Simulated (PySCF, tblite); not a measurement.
# C4H7NO: Lewis adducts

Wanted: Lewis adducts for C4H7NO (`C=CC(=O)NC`).

Computed with tblite 0.8.0 and PySCF 2.14.0 and routines of our own; the level stands in each step. Atoms count from 0.

## 1. The starting structure

13 atoms, charge 0, multiplicity 1; geometry from: start built from the parent or by distance geometry.

## 2. Optimising the geometry with GFN2-xTB

Job settings and geometry (Å):

```
{"job": {"kind": "relax", "xc": "GFN2-xTB", "basis": "xTB"}, "charge": 0, "multiplicity": 1}
C      2.614800     0.091400     0.271100
C      1.423400    -0.346900    -0.228100
C      0.173700     0.294700     0.174200
O      0.103400     1.299200     0.878400
N     -0.944500    -0.320600    -0.363900
C     -2.285900     0.121800    -0.062600
H      2.640100     0.955300     0.939600
H      3.548000    -0.364800     0.009800
H      1.415700    -1.208800    -0.879600
H     -0.841400    -1.190400    -0.869400
H     -2.324200     1.211100    -0.015200
H     -2.563300    -0.299500     0.917300
H     -2.968700    -0.241600    -0.807000
```

Command:

```console
$ OMP_NUM_THREADS=1 python redox_run.py task.json out
```

This one command runs all jobs of the session in turn.

What it wrote:

```text
step      E/eV     max force
  0    -519.35081    2.609
  1    -519.40842    1.886
  2    -519.44038    0.280
  3    -519.44584    0.193
  4    -519.45057    0.160
  5    -519.45180    0.176
  6    -519.45320    0.097
  7    -519.45401    0.063
  8    -519.45434    0.056
  9    -519.45475    0.063
 10    -519.45527    0.072
 11    -519.45582    0.058
 12    -519.45629    0.063
 13    -519.45670    0.060
 14    -519.45711    0.057
 15    -519.45754    0.055
 16    -519.45795    0.048
 17    -519.45833    0.057
 18    -519.45877    0.065
 19    -519.45939    0.078
 20    -519.46036    0.101
 21    -519.46182    0.138
 22    -519.46376    0.137
 23    -519.46583    0.135
 24    -519.46725    0.101
 25    -519.46795    0.063
 26    -519.46846    0.058
 27    -519.46908    0.080
 28    -519.46968    0.104
 29    -519.47023    0.093
 30    -519.47084    0.055
 31    -519.47171    0.075
 32    -519.47245    0.095
 33    -519.47364    0.096
 34    -519.47456    0.088
 35    -519.47539    0.087
 36    -519.47610    0.060
 37    -519.47658    0.070
 38    -519.47688    0.060
 39    -519.47720    0.053
 40    -519.47778    0.052
 41    -519.47841    0.075
 42    -519.47939    0.095
 43    -519.48028    0.094
 44    -519.48104    0.074
 45    -519.48166    0.059
 46    -519.48213    0.054
 47    -519.48236    0.033
 48    -519.48247    0.029
 49    -519.48255    0.032
 50    -519.48266    0.031
 51    -519.48285    0.026
 52    -519.48294    0.021
 53    -519.48299    0.021
 54    -519.48306    0.025
 55    -519.48318    0.031
 56    -519.48335    0.041
 57    -519.48352    0.040
 58    -519.48367    0.041
 59    -519.48379    0.034
 60    -519.48390    0.025
 61    -519.48402    0.031
 62    -519.48417    0.032
 63    -519.48433    0.034
 64    -519.48449    0.032
 65    -519.48461    0.029
 66    -519.48473    0.040
 67    -519.48486    0.031
 68    -519.48512    0.031
 69    -519.48523    0.027
 70    -519.48535    0.018
 71    -519.48539    0.018
 72    -519.48542    0.018
 73    -519.48545    0.017
 74    -519.48550    0.016
 75    -519.48556    0.018
 76    -519.48563    0.021
 77    -519.48570    0.020
 78    -519.48575    0.019
 79    -519.48581    0.017
 80    -519.48588    0.020
 81    -519.48594    0.018
 82    -519.48599    0.017
 83    -519.48602    0.016
 84    -519.48606    0.016
 85    -519.48613    0.024
 86    -519.48621    0.028
 87    -519.48629    0.033
 88    -519.48635    0.032
 89    -519.48641    0.027
 90    -519.48650    0.025
 91    -519.48659    0.023
 92    -519.48666    0.016
 93    -519.48668    0.009
```

Relaxation path: (not every step is listed)

```csv
step,energy from step 0 (eV),largest force (eV/Å)
0,0.0000,2.6095
1,-0.0576,1.8857
2,-0.0896,0.2800
3,-0.0950,0.1929
4,-0.0998,0.1599
5,-0.1010,0.1758
6,-0.1024,0.0966
7,-0.1032,0.0629
8,-0.1035,0.0563
16,-0.1071,0.0483
24,-0.1164,0.1006
32,-0.1216,0.0949
40,-0.1270,0.0522
48,-0.1317,0.0290
56,-0.1325,0.0407
64,-0.1337,0.0315
72,-0.1346,0.0177
80,-0.1351,0.0200
88,-0.1355,0.0316
89,-0.1356,0.0271
90,-0.1357,0.0251
91,-0.1358,0.0228
92,-0.1359,0.0163
93,-0.1359,0.0087
```

Close pairs (by a distance rule), those that changed most:

```csv
bond,before (Å),after (Å),change (Å)
C0–C1,1.364,1.324,-0.040
C2–N4,1.385,1.357,-0.028
C1–C2,1.461,1.486,+0.025
C5–H12,1.074,1.092,+0.019
C0–H6,1.093,1.078,-0.015
C2–O3,1.229,1.216,-0.013
C5–H11,1.102,1.092,-0.010
C0–H7,1.071,1.077,+0.006
```

The end geometry stands in the next job.

## 3. Infrared spectrum with GFN2-xTB

Job settings and geometry (Å):

```
{"job": {"kind": "ir", "xc": "GFN2-xTB", "basis": "xTB"}, "charge": 0, "multiplicity": 1}
C      2.604657     0.145806     0.186968
C      1.443979    -0.395160    -0.149449
C      0.163373     0.293705     0.157413
O      0.096602     1.368798     0.720644
N     -0.936934    -0.388900    -0.249623
C     -2.274804     0.104562    -0.044172
H      2.621476     1.098946     0.689767
H      3.550736    -0.324674    -0.020138
H      1.384698    -1.349591    -0.655122
H     -0.832337    -1.276512    -0.713614
H     -2.189110     1.065926     0.460119
H     -2.851066    -0.582673     0.579152
H     -2.790048     0.240741    -0.997401
```

What it wrote:

```text
mode    cm-1     km/mol
  1      68.5      4.00
  2     128.3      0.11
  3     167.5      3.81
  4     207.3      2.08
  5     307.0     13.20
  6     408.0     89.19
  7     462.7      1.05
  8     507.9     20.69
  9     646.0      3.46
 10     747.0     21.98
 11     871.1      7.60
 12     910.0      6.94
 13    1014.7     27.32
 14    1034.5     10.80
 15    1080.8     55.09
 16    1109.1      0.66
 17    1117.7     24.68
 18    1193.6     53.23
 19    1296.0      5.48
 20    1376.4      1.43
 21    1393.2      5.01
 22    1421.8    188.49
 23    1463.5     12.21
 24    1483.3     17.92
 25    1676.8     22.05
 26    1720.1    368.22
 27    2962.7     37.08
 28    2980.2     53.10
 29    3032.7      2.69
 30    3053.8     40.27
 31    3101.3      9.02
 32    3134.4     24.88
 33    3462.2      4.88
ZPE 272.391  H(298)-E 293.800  G(298)-E 191.940 kJ/mol  S 341.64 J/(mol K)
```

The strongest bands and the atoms that carry them (share of the mass-weighted mode):

```csv
cm⁻¹,km/mol,atoms
408,89.2,"H9 46 %, C2 14 %, N4 12 %"
1081,55.1,"C2 33 %, C5 25 %, N4 15 %, H8 11 %"
1194,53.2,"H9 41 %, C5 13 %, C2 13 %, N4 11 %"
1422,188.5,"N4 36 %, H9 22 %, C2 20 %"
1720,368.2,"C2 62 %, O3 32 %"
2963,37.1,"H11 50 %, H12 42 %"
2980,53.1,"H12 52 %, H11 44 %"
3054,40.3,H8 91 %
```

## 4. Geometry optimisation at PBE0-D3(BJ)/ma-def2-SVP

Settings changed since step 3:

```diff
@@ -1,2 +1,2 @@
-{"job": {"kind": "ir", "xc": "GFN2-xTB", "basis": "xTB"}, "charge": 0, "multiplicity": 1}
+{"job": {"xc": "PBE0", "basis": "ma-def2-SVP", "d3": "d3bj", "grid": 1, "kind": "geom"}, "charge": 0, "multiplicity": 1}
 C      2.604657     0.145806     0.186968
```

What it wrote:

```text
step   0  E = -286.08358167  max force = 0.010627
step   1  E = -286.08463331  max force = 0.002371
step   2  E = -286.08464756  max force = 0.000282
optimisation converged
```

It took 16 s on 1 thread of AMD EPYC 7R43, shared host; peak memory 0.51 GiB.

Step by step:

```csv
step,energy from step 0 (eV),largest force component (eV/Å)
0,0.0000,0.5465
1,-0.0286,0.1219
2,-0.0290,0.0145
```

Close pairs (by a distance rule), those that changed most:

```csv
bond,before (Å),after (Å),change (Å)
C0–H6,1.078,1.094,+0.016
C0–H7,1.077,1.092,+0.016
C1–H8,1.082,1.096,+0.014
C0–C1,1.324,1.334,+0.010
C5–H12,1.092,1.102,+0.010
C5–H11,1.092,1.102,+0.010
C5–H10,1.089,1.098,+0.009
C1–C2,1.486,1.493,+0.006
```

The end geometry stands in the next job.

```csv
at the end point,value
point group (found at 0.08 Å tolerance),Cs
"rotational constants (GHz, main isotopes)","10.041, 2.223, 1.842"
dipole moment (D),3.68
```

## 5. Single point (C₄H₇NO): wB97X-D3(BJ)/ma-def2-TZVP

Geometry: PBE0-D3(BJ)/ma-def2-SVP.

Job settings and geometry (Å):

```
{"job": {"kind": "sp", "xc": "wB97X", "basis": "ma-def2-TZVP", "d3": "d3bj", "grid": 2}, "charge": 0, "multiplicity": 1}
C      2.614260     0.168759     0.191921
C      1.450874    -0.387366    -0.150396
C      0.158354     0.295833     0.150264
O      0.096065     1.380978     0.702791
N     -0.945171    -0.399477    -0.245610
C     -2.284120     0.085711    -0.045946
H      2.620444     1.137831     0.699852
H      3.568720    -0.318095    -0.021236
H      1.420571    -1.357217    -0.659642
H     -0.810761    -1.293069    -0.698765
H     -2.213343     1.056527     0.461476
H     -2.873044    -0.599851     0.584373
H     -2.811068     0.226046    -1.003534
```

What it wrote:

```text
coarse grid: 10832 points
cycle   1  E = -286.6785517758  dE =  1.045e+00  |g| = 8.739e-01  |ddm| = 2.633e+00
cycle   2  E = -286.5278689841  dE =  1.507e-01  |g| = 1.322e+00  |ddm| = 2.054e+00
cycle   3  E = -286.8375224822  dE = -3.097e-01  |g| = 6.872e-02  |ddm| = 1.273e+00
cycle   4  E = -286.8385025865  dE = -9.801e-04  |g| = 4.404e-02  |ddm| = 1.332e-01
cycle   5  E = -286.8389057814  dE = -4.032e-04  |g| = 8.686e-03  |ddm| = 5.043e-02
cycle   6  E = -286.8389378809  dE = -3.210e-05  |g| = 3.727e-03  |ddm| = 2.296e-02
cycle   7  E = -286.8389441966  dE = -6.316e-06  |g| = 1.261e-03  |ddm| = 9.371e-03
final grid: 104640 points
cycle   8  E = -286.8250371618  dE = -4.327e-05  |g| = 5.057e-03  |ddm| = 6.889e-02
cycle   9  E = -286.8250353760  dE =  1.786e-06  |g| = 6.340e-03  |ddm| = 8.198e-03
cycle  10  E = -286.8250420352  dE = -6.659e-06  |g| = 5.373e-04  |ddm| = 4.596e-03
cycle  11  E = -286.8250421164  dE = -8.122e-08  |g| = 2.648e-04  |ddm| = 7.199e-04
cycle  12  E = -286.8250421396  dE = -2.323e-08  |g| = 7.039e-05  |ddm| = 4.008e-04
cycle  13  E = -286.8250421423  dE = -2.708e-09  |g| = 3.922e-05  |ddm| = 1.837e-04
converged SCF energy = -286.8250421423
```

Wall time 12 s (1 thread of AMD EPYC 7R43, shared host); peak memory 1 GiB.

## 6. Relaxing the molecule with GFN2-xTB

This step treats C4H8NO−, `C/C=C(\[O-])NC`.

Job settings and geometry (Å):

```
{"job": {"kind": "relax", "xc": "GFN2-xTB", "basis": "xTB"}, "charge": -1, "multiplicity": 1}
C      2.630500     0.162600     0.186600
C      1.440100    -0.378700    -0.173400
C      0.175800     0.288200     0.153500
O      0.093600     1.395600     0.682200
N     -0.948400    -0.403300    -0.234300
C     -2.295100     0.084000    -0.054700
H      2.620900     1.143700     0.688800
H      3.580200    -0.309100    -0.016200
H      1.429600    -1.364100    -0.660900
H     -0.820100    -1.295700    -0.693500
H     -2.220300     1.052600     0.454600
H     -2.881500    -0.606600     0.584200
H     -2.822200     0.228400    -0.986900
H      2.521800     0.727500    -0.761000
```

What it wrote:

```text
step      E/eV     max force
  0    -535.84066   11.840
  1    -536.90911    7.676
  2    -537.56131    3.203
  3    -537.97969    2.382
  4    -538.25335    1.239
  5    -538.35209    0.897
  6    -538.40045    0.524
  7    -538.41353    0.400
  8    -538.42524    0.268
  9    -538.43454    0.295
 10    -538.44825    0.330
 11    -538.46133    0.338
 12    -538.47000    0.236
 13    -538.47636    0.213
 14    -538.48175    0.198
 15    -538.48584    0.198
 16    -538.48954    0.167
 17    -538.49290    0.163
 18    -538.49613    0.166
 19    -538.49914    0.151
 20    -538.50201    0.146
 21    -538.50533    0.160
 22    -538.50961    0.212
 23    -538.51540    0.224
 24    -538.52341    0.272
 25    -538.53308    0.302
 26    -538.54407    0.295
 27    -538.55399    0.329
 28    -538.56303    0.271
 29    -538.57032    0.224
 30    -538.57461    0.272
 31    -538.58001    0.160
 32    -538.58288    0.107
 33    -538.58519    0.116
 34    -538.58883    0.127
 35    -538.59174    0.125
 36    -538.59384    0.124
 37    -538.59589    0.125
 38    -538.59816    0.120
 39    -538.60016    0.094
 40    -538.60140    0.080
 41    -538.60217    0.072
 42    -538.60298    0.090
 43    -538.60413    0.096
 44    -538.60584    0.120
 45    -538.60815    0.172
 46    -538.61097    0.205
 47    -538.61367    0.171
 48    -538.61569    0.121
 49    -538.61702    0.087
 50    -538.61799    0.069
 51    -538.61869    0.072
 52    -538.61938    0.069
 53    -538.62024    0.103
 54    -538.62150    0.127
 55    -538.62321    0.122
 56    -538.62519    0.120
 57    -538.62722    0.123
 58    -538.62922    0.101
 59    -538.63082    0.102
 60    -538.63184    0.071
 61    -538.63237    0.061
 62    -538.63263    0.043
 63    -538.63282    0.051
 64    -538.63302    0.035
 65    -538.63323    0.031
 66    -538.63330    0.027
 67    -538.63339    0.026
 68    -538.63348    0.034
 69    -538.63364    0.058
 70    -538.63382    0.059
 71    -538.63400    0.036
 72    -538.63415    0.027
 73    -538.63429    0.027
 74    -538.63446    0.046
 75    -538.63464    0.039
 76    -538.63480    0.033
 77    -538.63492    0.029
 78    -538.63504    0.035
 79    -538.63516    0.036
 80    -538.63524    0.025
 81    -538.63529    0.022
 82    -538.63536    0.024
 83    -538.63543    0.033
 84    -538.63549    0.025
 85    -538.63552    0.010
```

Relaxation path: (not every step is listed)

```csv
step,energy from step 0 (eV),largest force (eV/Å)
0,0.0000,11.8399
1,-1.0685,7.6756
2,-1.7207,3.2028
3,-2.1390,2.3824
4,-2.4127,1.2389
5,-2.5114,0.8974
6,-2.5598,0.5243
7,-2.5729,0.4001
8,-2.5846,0.2683
15,-2.6452,0.1985
22,-2.6689,0.2115
29,-2.7297,0.2241
36,-2.7532,0.1236
43,-2.7635,0.0955
50,-2.7773,0.0694
57,-2.7866,0.1232
64,-2.7924,0.0351
71,-2.7933,0.0359
78,-2.7944,0.0347
80,-2.7946,0.0246
81,-2.7946,0.0222
82,-2.7947,0.0244
83,-2.7948,0.0328
84,-2.7948,0.0254
85,-2.7949,0.0098
```

Close pairs (by a distance rule), those that changed most:

```csv
bond,before (Å),after (Å),change (Å)
C0–C1,1.356,1.497,+0.141
C1–C2,1.466,1.361,-0.105
C2–N4,1.376,1.470,+0.094
C2–O3,1.230,1.259,+0.029
C5–H12,1.081,1.106,+0.025
C0–H7,1.080,1.102,+0.022
C0–H6,1.102,1.088,-0.014
C1–H8,1.099,1.087,-0.013
```

The final coordinates are the input of the step that follows.

## 7. Harmonic vibrations with GFN2-xTB

Job settings and geometry (Å):

```
{"job": {"kind": "ir", "xc": "GFN2-xTB", "basis": "xTB"}, "charge": -1, "multiplicity": 1}
C      2.645129     0.359126    -0.100423
C      1.314710    -0.301941    -0.288765
C      0.170446     0.191123     0.259799
O      0.003776     1.255490     0.910607
N     -1.015192    -0.658239     0.075031
C     -2.262656     0.050754    -0.007341
H      2.491118     1.275190     0.466553
H      3.361662    -0.269831     0.452325
H      1.304142    -1.246225    -0.826756
H     -0.875611    -1.305124    -0.693313
H     -2.139620     0.935635     0.622456
H     -3.086695    -0.562886     0.381927
H     -2.533628     0.379900    -1.027561
H      3.127258     0.622139    -1.055420
```

What it wrote:

```text
mode    cm-1     km/mol
  1      85.0      4.03
  2     149.6      0.81
  3     174.3      7.43
  4     186.9      1.07
  5     219.5      9.15
  6     299.8     27.36
  7     450.3      0.54
  8     528.6     14.20
  9     578.0     43.10
 10     668.1     13.91
 11     736.3    110.52
 12     856.0     64.84
 13    1009.5    110.55
 14    1054.6      0.43
 15    1072.1      5.80
 16    1087.2     10.42
 17    1119.6     18.11
 18    1148.8    143.08
 19    1193.5     66.18
 20    1348.7     50.20
 21    1372.3     16.60
 22    1385.8     41.72
 23    1415.9     81.74
 24    1481.3      6.53
 25    1504.3      0.27
 26    1506.8     21.64
 27    1530.2     43.55
 28    1727.1    504.04
 29    2764.4    191.55
 30    2785.6    224.44
 31    2841.3    311.70
 32    2872.0    160.08
 33    2957.3    193.20
 34    2960.4     19.41
 35    3019.5     51.80
 36    3360.1     48.97
ZPE 295.781  H(298)-E 318.050  G(298)-E 214.395 kJ/mol  S 347.66 J/(mol K)
```

The strongest bands and the atoms that carry them (share of the mass-weighted mode):

```csv
cm⁻¹,km/mol,atoms
1010,110.5,"C2 28 %, C0 21 %, H7 12 %"
1149,143.1,"N4 41 %, C5 30 %"
1727,504.0,"C2 61 %, C1 24 %, O3 11 %"
2764,191.6,H12 88 %
2786,224.4,"H7 54 %, H13 38 %"
2841,311.7,"H13 55 %, H7 40 %"
2872,160.1,H11 88 %
2957,193.2,H8 92 %
```

## 8. Relaxing the molecule at PBE0-D3(BJ)/ma-def2-SVP

This step treats C4H8NO−, `C/C=C(\[O-])NC`.

Settings changed since step 7:

```diff
@@ -1,2 +1,2 @@
-{"job": {"kind": "ir", "xc": "GFN2-xTB", "basis": "xTB"}, "charge": -1, "multiplicity": 1}
+{"job": {"xc": "PBE0", "basis": "ma-def2-SVP", "d3": "d3bj", "grid": 1, "kind": "geom"}, "charge": -1, "multiplicity": 1}
 C      2.645129     0.359126    -0.100423
```

What it wrote:

```text
step   0  E = -286.69952072  max force = 0.026376
step   1  E = -286.70162546  max force = 0.004015
step   2  E = -286.70173480  max force = 0.001260
step   3  E = -286.70176370  max force = 0.001355
step   4  E = -286.70177512  max force = 0.000810
step   5  E = -286.70177399  max force = 0.000236
optimisation converged
```

Wall time 34 s (1 thread of AMD EPYC 7R43, shared host); peak memory 0.6 GiB.

Relaxation path:

```csv
step,energy from step 0 (eV),largest force component (eV/Å)
0,0.0000,1.3563
1,-0.0573,0.2065
2,-0.0602,0.0648
3,-0.0610,0.0697
4,-0.0613,0.0417
5,-0.0613,0.0121
```

Close pairs (by a distance rule), those that changed most:

```csv
bond,before (Å),after (Å),change (Å)
C1–C2,1.361,1.393,+0.032
C2–N4,1.470,1.445,-0.025
C0–H6,1.088,1.103,+0.015
C0–H7,1.102,1.114,+0.012
C1–H8,1.087,1.098,+0.011
C5–H12,1.106,1.116,+0.010
C0–H13,1.102,1.112,+0.010
C5–H10,1.093,1.100,+0.007
```

The next job starts from the end point, and lists it.

```csv
at the end point,value
point group (found at 0.08 Å tolerance),C1
"rotational constants (GHz, main isotopes)","9.218, 2.109, 1.789"
```

(Continued in part 2 of 4.)
